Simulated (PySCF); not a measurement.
**One shape, several levels: CH3BFN (SMILES BN=CF)**

Aim: a comparison of 5 runs (HF/aug-cc-pVDZ, B3LYP/6-31G*, TPSSh/6-311G**, CCSD(T)/cc-pVDZ) of CH3BFN. 

The results are computed with PySCF 2.14.0.

## (1) The system as given

CH3BFN has 7 atoms, charge 0, and is taken as a singlet. As SMILES, `BN=CF`. The shape is that of a PBE0-D4/def2-TZVP optimisation.

Bond lengths: B1–N2 1.364 Å, N2–C3 1.223 Å, C3–F4 1.339 Å, B1–H5 1.196 Å, B1–H6 1.196 Å, C3–H7 1.088 Å. Angles: B1–N2–C3 178.6°, N2–C3–F4 122.5°, N2–B1–H5 118.8°, N2–B1–H6 118.8°, N2–C3–H7 126.7°, F4–C3–H7 110.8°, H5–B1–H6 122.5°.

## (2) Energy and gradient at HF/aug-cc-pVDZ (run 1)

Contents of input.py:

```python
import pyscf.grad
from pyscf import gto

mol = gto.Mole()
mol.atom = '''
B   -0.480500   1.089800   0.570900
N    0.018600  -0.008400  -0.066500
C    0.466800  -1.006900  -0.611700
F    0.739900  -2.132000   0.060700
H    0.284400   1.897100   1.009900
H   -1.666300   1.214200   0.659800
H    0.698200  -1.122000  -1.669000
'''
mol.verbose = 4
mol.spin = 0
mol.max_memory = 1860
mol.basis = 'aug-cc-pvdz'
mol.build()

mf = mol.RHF()
mf.conv_tol = 1e-10
mf.kernel()
if not mf.converged:
    mf = mf.newton().run(mf.mo_coeff, mf.mo_occ)

etot = mf.e_tot
print('E = %.10f Eh' % etot)
grad = mf.Gradients().kernel()
mf.analyze()
```

Run with:

```bash
$ OMP_NUM_THREADS=1 python input.py
```

Standard output:

```text
PySCF version 2.14.0

[... 84 lines left out ...]
Two-electron Energy =                  180.004246069759716
[... 12 lines left out ...]
MO #9   energy= -0.764674790239158 occ= 2
[... 10 lines left out ...]
MO #20  energy= 0.0706301151238335 occ= 0
[... 10 lines left out ...]
MO #31  energy= 0.235853875014882  occ= 0
[... 10 lines left out ...]
MO #42  energy= 0.418275094483609  occ= 0
[... 10 lines left out ...]
MO #53  energy= 0.584754113817099  occ= 0
[... 10 lines left out ...]
MO #64  energy= 0.830594201259171  occ= 0
[... 10 lines left out ...]
MO #75  energy= 1.2306481636537    occ= 0
[... 10 lines left out ...]
MO #86  energy= 1.70423683000353   occ= 0
[... 10 lines left out ...]
MO #97  energy= 2.13242597401748   occ= 0
[... 10 lines left out ...]
MO #108 energy= 2.78895623197071   occ= 0
[... 10 lines left out ...]
MO #119 energy= 5.1079746526722    occ= 0
[... 90 lines left out ...]
pop of  3 F 4dyz          0.00074
pop of  3 F 4dz^2         0.00029
pop of  3 F 4dxz          0.00022
pop of  3 F 4dx2-y2       0.00051
pop of  4 H 1s            1.00636
pop of  4 H 2s            0.00428
pop of  4 H 3s            0.00130
pop of  4 H 2px           0.00133
pop of  4 H 2py           0.00136
pop of  4 H 2pz           0.00048
pop of  4 H 3px           0.00093
pop of  4 H 3py           0.00058
pop of  4 H 3pz           0.00022
pop of  5 H 1s            1.00634
pop of  5 H 2s            0.00428
pop of  5 H 3s            0.00130
pop of  5 H 2px           0.00194
pop of  5 H 2py           0.00089
pop of  5 H 2pz           0.00033
pop of  5 H 3px           0.00056
pop of  5 H 3py           0.00086
pop of  5 H 3pz           0.00031
pop of  6 H 1s            0.86984
pop of  6 H 2s            0.00702
pop of  6 H 3s            0.00364
pop of  6 H 2px           0.00047
pop of  6 H 2py           0.00199
pop of  6 H 2pz           0.00290
pop of  6 H 3px           0.00048
pop of  6 H 3py           0.00145
pop of  6 H 3pz           0.00079
 ** Mulliken atomic charges  **
charge of    0B =      0.08303
charge of    1N =     -0.26149
charge of    2C =      0.42238
charge of    3F =     -0.32170
charge of    4H =     -0.01683
charge of    5H =     -0.01681
charge of    6H =      0.11142
Dipole moment(X, Y, Z, Debye):  0.28915,  0.01528, -1.63219
```

It took 28 s on 1 thread of Intel Xeon at 2.50GHz (Skylake/Cascade Lake), shared host; peak memory 0.31 GiB.

## (3) Energy and gradient at B3LYP/6-31G(d) (spherical functions) (run 2)

Contents of mol.xyz:

```xyz
7
CH3BFN
B     -0.480500     1.089800     0.570900
N      0.018600    -0.008400    -0.066500
C      0.466800    -1.006900    -0.611700
F      0.739900    -2.132000     0.060700
H      0.284400     1.897100     1.009900
H     -1.666300     1.214200     0.659800
H      0.698200    -1.122000    -1.669000
```

Contents of input.py:

```python
from pyscf import gto, dft

mol = gto.M(
    atom='mol.xyz',
    verbose=4,
    basis='6-31g*',
    max_memory=1860,
)

ks = dft.RKS(mol, xc='b3lyp')
ks.grids.level = 5
ks.conv_tol = 1e-10
ks.kernel()
if not ks.converged:
    ks = ks.newton().run(ks.mo_coeff, ks.mo_occ)

energy = ks.e_tot
print(f'total energy: {energy:.8f} hartree')
grad = ks.nuc_grad_method().kernel()
ks.analyze()
```

Run with:

```bash
$ OMP_NUM_THREADS=1 python input.py
```

Standard output:

```text
PySCF version 2.14.0

[... 93 lines left out ...]
Nuclear Repulsion Energy =             101.277013874470342
[... 7 lines left out ...]
MO #2   energy= -14.3498416275652  occ= 2
[... 5 lines left out ...]
MO #8   energy= -0.586904905833616 occ= 2
[... 5 lines left out ...]
MO #14  energy= -0.311113225101199 occ= 2
[... 5 lines left out ...]
MO #20  energy= 0.194390802659753  occ= 0
[... 5 lines left out ...]
MO #26  energy= 0.434425819157935  occ= 0
[... 5 lines left out ...]
MO #32  energy= 0.872105213787186  occ= 0
[... 5 lines left out ...]
MO #38  energy= 1.19988337281746   occ= 0
[... 5 lines left out ...]
MO #44  energy= 1.45419547170503   occ= 0
[... 5 lines left out ...]
MO #50  energy= 1.79630222302119   occ= 0
[... 5 lines left out ...]
MO #56  energy= 2.17649256638698   occ= 0
[... 5 lines left out ...]
MO #62  energy= 3.34932976603523   occ= 0
[... 33 lines left out ...]
pop of  2 C 2px           0.92985
pop of  2 C 2py           0.79294
pop of  2 C 2pz           0.99446
pop of  2 C 3px           0.00432
pop of  2 C 3py           0.02013
pop of  2 C 3pz           0.01462
pop of  2 C 3dxy          0.00303
pop of  2 C 3dyz          0.00436
pop of  2 C 3dz^2         0.00364
pop of  2 C 3dxz          0.00128
pop of  2 C 3dx2-y2       0.00298
pop of  3 F 1s            1.99997
pop of  3 F 2s            1.83616
pop of  3 F 3s            0.00358
pop of  3 F 2px           1.87739
pop of  3 F 2py           1.66180
pop of  3 F 2pz           1.85516
pop of  3 F 3px           0.00101
pop of  3 F 3py           0.00131
pop of  3 F 3pz           0.00220
pop of  3 F 3dxy          0.00151
pop of  3 F 3dyz          0.00316
pop of  3 F 3dz^2         0.00116
pop of  3 F 3dxz          0.00068
pop of  3 F 3dx2-y2       0.00221
pop of  4 H 1s            0.97981
pop of  4 H 2s            0.00450
pop of  5 H 1s            0.97980
pop of  5 H 2s            0.00450
pop of  6 H 1s            0.86766
pop of  6 H 2s            0.01153
 ** Mulliken atomic charges  **
charge of    0B =     -0.05871
charge of    1N =     -0.14224
charge of    2C =      0.29606
charge of    3F =     -0.24731
charge of    4H =      0.01570
charge of    5H =      0.01570
charge of    6H =      0.12081
Dipole moment(X, Y, Z, Debye):  0.41096, -0.41362, -1.47518
```

Wall time 28 s (1 thread of Intel Xeon at 2.50GHz (Skylake/Cascade Lake), shared host); peak memory 0.62 GiB.

Run 3 isn't shown in full; the table further down has it.

## (4) Energy and gradient at TPSSh/6-311G(d,p) (run 4)

Contents of calc.py:

```python
# BN=CF
from pyscf import gto, dft

mol = gto.M(
    atom=[
    ('B', (-0.480500, 1.089800, 0.570900)),
    ('N', (0.018600, -0.008400, -0.066500)),
    ('C', (0.466800, -1.006900, -0.611700)),
    ('F', (0.739900, -2.132000, 0.060700)),
    ('H', (0.284400, 1.897100, 1.009900)),
    ('H', (-1.666300, 1.214200, 0.659800)),
    ('H', (0.698200, -1.122000, -1.669000)),
],
    verbose=4,
    basis='6-311g**',
    max_memory=1860,
)

mf = dft.RKS(mol)
mf.xc = 'tpssh'
mf.grids.level = 5
mf.conv_tol = 1e-10
mf.kernel()
if not mf.converged:
    mf = mf.newton().run(mf.mo_coeff, mf.mo_occ)

etot = mf.e_tot
print(f'total energy: {etot:.8f} hartree')
grad = mf.nuc_grad_method().kernel()
mf.analyze()
```

Run with:

```bash
$ OMP_NUM_THREADS=1 python calc.py
```

Standard output:

```text
PySCF version 2.14.0

[... 96 lines left out ...]
DFT Exchange-Correlation Energy =      -28.024137070631152
[... 10 lines left out ...]
MO #9   energy= -0.532658434130536 occ= 2
[... 8 lines left out ...]
MO #18  energy= 0.0659355764309062 occ= 0
[... 8 lines left out ...]
MO #27  energy= 0.365598944564159  occ= 0
[... 8 lines left out ...]
MO #36  energy= 0.755411574401276  occ= 0
[... 8 lines left out ...]
MO #45  energy= 1.16505674811861   occ= 0
[... 8 lines left out ...]
MO #54  energy= 1.69209810052912   occ= 0
[... 8 lines left out ...]
MO #63  energy= 2.21766335604508   occ= 0
[... 8 lines left out ...]
MO #72  energy= 2.99012368409739   occ= 0
[... 8 lines left out ...]
MO #81  energy= 4.17148190758926   occ= 0
[... 8 lines left out ...]
MO #90  energy= 66.925530053731    occ= 0
[... 61 lines left out ...]
pop of  3 F 2py           1.66349
pop of  3 F 2pz           1.85737
pop of  3 F 3px           0.00116
pop of  3 F 3py           0.00160
pop of  3 F 3pz           0.00218
pop of  3 F 4px           0.00018
pop of  3 F 4py           0.00016
pop of  3 F 4pz           0.00024
pop of  3 F 3dxy          0.00055
pop of  3 F 3dyz          0.00127
pop of  3 F 3dz^2         0.00038
pop of  3 F 3dxz          0.00023
pop of  3 F 3dx2-y2       0.00087
pop of  4 H 1s            0.98009
pop of  4 H 2s            0.00563
pop of  4 H 3s            0.00074
pop of  4 H 2px           0.00070
pop of  4 H 2py           0.00076
pop of  4 H 2pz           0.00023
pop of  5 H 1s            0.98009
pop of  5 H 2s            0.00563
pop of  5 H 3s            0.00074
pop of  5 H 2px           0.00158
pop of  5 H 2py           0.00008
pop of  5 H 2pz           0.00003
pop of  6 H 1s            0.85860
pop of  6 H 2s            0.01166
pop of  6 H 3s            0.00378
pop of  6 H 2px           0.00018
pop of  6 H 2py           0.00055
pop of  6 H 2pz           0.00112
 ** Mulliken atomic charges  **
charge of    0B =     -0.04305
charge of    1N =     -0.15331
charge of    2C =      0.29935
charge of    3F =     -0.25078
charge of    4H =      0.01184
charge of    5H =      0.01184
charge of    6H =      0.12411
Dipole moment(X, Y, Z, Debye):  0.38766, -0.31469, -1.53779
```

Wall time 60 s (1 thread of Intel Xeon at 2.50GHz (Skylake/Cascade Lake), shared host); peak memory 0.91 GiB.

## (5) The energy at CCSD(T)/cc-pVDZ (run 5)

Contents of run.py:

```python
from pyscf import gto, scf, cc

molecule = gto.Mole()
molecule.atom = [
    ('B', (-0.480500, 1.089800, 0.570900)),
    ('N', (0.018600, -0.008400, -0.066500)),
    ('C', (0.466800, -1.006900, -0.611700)),
    ('F', (0.739900, -2.132000, 0.060700)),
    ('H', (0.284400, 1.897100, 1.009900)),
    ('H', (-1.666300, 1.214200, 0.659800)),
    ('H', (0.698200, -1.122000, -1.669000)),
]
molecule.verbose = 4
molecule.basis = 'cc-pvdz'
molecule.max_memory = 1860
molecule.build()

mf = scf.RHF(molecule)
mf.conv_tol = 1e-10
mf.kernel()
if not mf.converged:
    mf = mf.newton().run(mf.mo_coeff, mf.mo_occ)

mycc = cc.CCSD(mf, frozen=4)
mycc.kernel()
e_t = mycc.ccsd_t()
e_final = mycc.e_tot + e_t
print('Final energy', e_final)
mf.analyze()
```

Run with:

```bash
$ OMP_NUM_THREADS=1 python run.py
```

Standard output:

```text
PySCF version 2.14.0

[... 95 lines left out ...]
Final energy -218.8016584740788
[... 9 lines left out ...]
MO #1   energy= -26.3262905751768  occ= 2
[... 6 lines left out ...]
MO #8   energy= -0.803623060104486 occ= 2
[... 6 lines left out ...]
MO #15  energy= -0.426586585221833 occ= 2
[... 6 lines left out ...]
MO #22  energy= 0.351725310986796  occ= 0
[... 6 lines left out ...]
MO #29  energy= 0.696584783747955  occ= 0
[... 6 lines left out ...]
MO #36  energy= 1.05591862315102   occ= 0
[... 6 lines left out ...]
MO #43  energy= 1.41458795938417   occ= 0
[... 6 lines left out ...]
MO #50  energy= 1.82155081802436   occ= 0
[... 6 lines left out ...]
MO #57  energy= 2.32922844559302   occ= 0
[... 6 lines left out ...]
MO #64  energy= 2.98793210941664   occ= 0
[... 6 lines left out ...]
MO #71  energy= 4.52753089512727   occ= 0
[... 42 lines left out ...]
pop of  2 C 3dxz          0.00204
pop of  2 C 3dx2-y2       0.00543
pop of  3 F 1s            2.00000
pop of  3 F 2s            1.83440
pop of  3 F 3s            0.00249
pop of  3 F 2px           1.91517
pop of  3 F 2py           1.68466
pop of  3 F 2pz           1.86934
pop of  3 F 3px           0.00144
pop of  3 F 3py           0.00092
pop of  3 F 3pz           0.00213
pop of  3 F 3dxy          0.00067
pop of  3 F 3dyz          0.00166
pop of  3 F 3dz^2         0.00045
pop of  3 F 3dxz          0.00030
pop of  3 F 3dx2-y2       0.00110
pop of  4 H 1s            1.01168
pop of  4 H 2s            0.00514
pop of  4 H 2px           0.00126
pop of  4 H 2py           0.00132
pop of  4 H 2pz           0.00041
pop of  5 H 1s            1.01167
pop of  5 H 2s            0.00514
pop of  5 H 2px           0.00273
pop of  5 H 2py           0.00019
pop of  5 H 2pz           0.00007
pop of  6 H 1s            0.87051
pop of  6 H 2s            0.01516
pop of  6 H 2px           0.00020
pop of  6 H 2py           0.00049
pop of  6 H 2pz           0.00275
 ** Mulliken atomic charges  **
charge of    0B =      0.08412
charge of    1N =     -0.25465
charge of    2C =      0.41399
charge of    3F =     -0.31472
charge of    4H =     -0.01982
charge of    5H =     -0.01981
charge of    6H =      0.11089
Dipole moment(X, Y, Z, Debye):  0.33492, -0.07115, -1.71887
```

Wall time 19 s (1 thread of Intel Xeon at 2.50GHz (Skylake/Cascade Lake), shared host); peak memory 0.27 GiB.

## (6) Overview of the runs

```csv
run,level,integration grid,Cartesian functions,energy (Eh),dipole moment (D) of the reference,HOMO energy (eV),LUMO energy (eV),wall time
1,HF/aug-cc-pVDZ,–,no,-218.209002,1.66,-11.71,0.90,28 s
2,B3LYP/6-31G* (spherical functions),5,no,-219.352335,1.59,-8.13,-0.37,28 s
3,B3LYP/6-31G* (Cartesian functions),5,yes,-219.355818,1.58,-8.13,-0.37,31 s
4,TPSSh/6-311G**,5,no,-219.420014,1.62,-7.87,-0.91,60 s
5,CCSD(T)/cc-pVDZ,–,no,-218.801658,1.75,-11.61,3.36,19 s
```

## (7) Outcome

| quantity | value |
| --- | --- |
| run 5: total energy | -218.80166 Eh |
| run 5: dipole moment (Hartree–Fock density) | 1.75 D |
| run 5: HOMO energy (Hartree–Fock orbitals) | -11.61 eV |
| run 5: LUMO energy (Hartree–Fock orbitals) | 3.36 eV |
| run 5: HOMO–LUMO gap (Hartree–Fock orbitals) | 14.97 eV |
| run 5: correlation energy (4 core orbitals frozen) | -605.8 mEh |
| run 5: (T) correction | -17.75 mEh |
| run 5: T1 diagnostic | 0.016 |

What this shows: Over runs 1, 2, 3, 4 the dipole moment (its size) runs from 1.58 D (B3LYP/6-31G*) to 1.66 D (HF/aug-cc-pVDZ). The two ends differ in method and basis. Over runs 1, 2, 3, 4 the HOMO–LUMO gap runs from 6.96 eV (TPSSh/6-311G**) to 12.61 eV (HF/aug-cc-pVDZ). Totals of different functionals can't be ranked against each other. All runs together took 2.8 min, the longest 60 s.
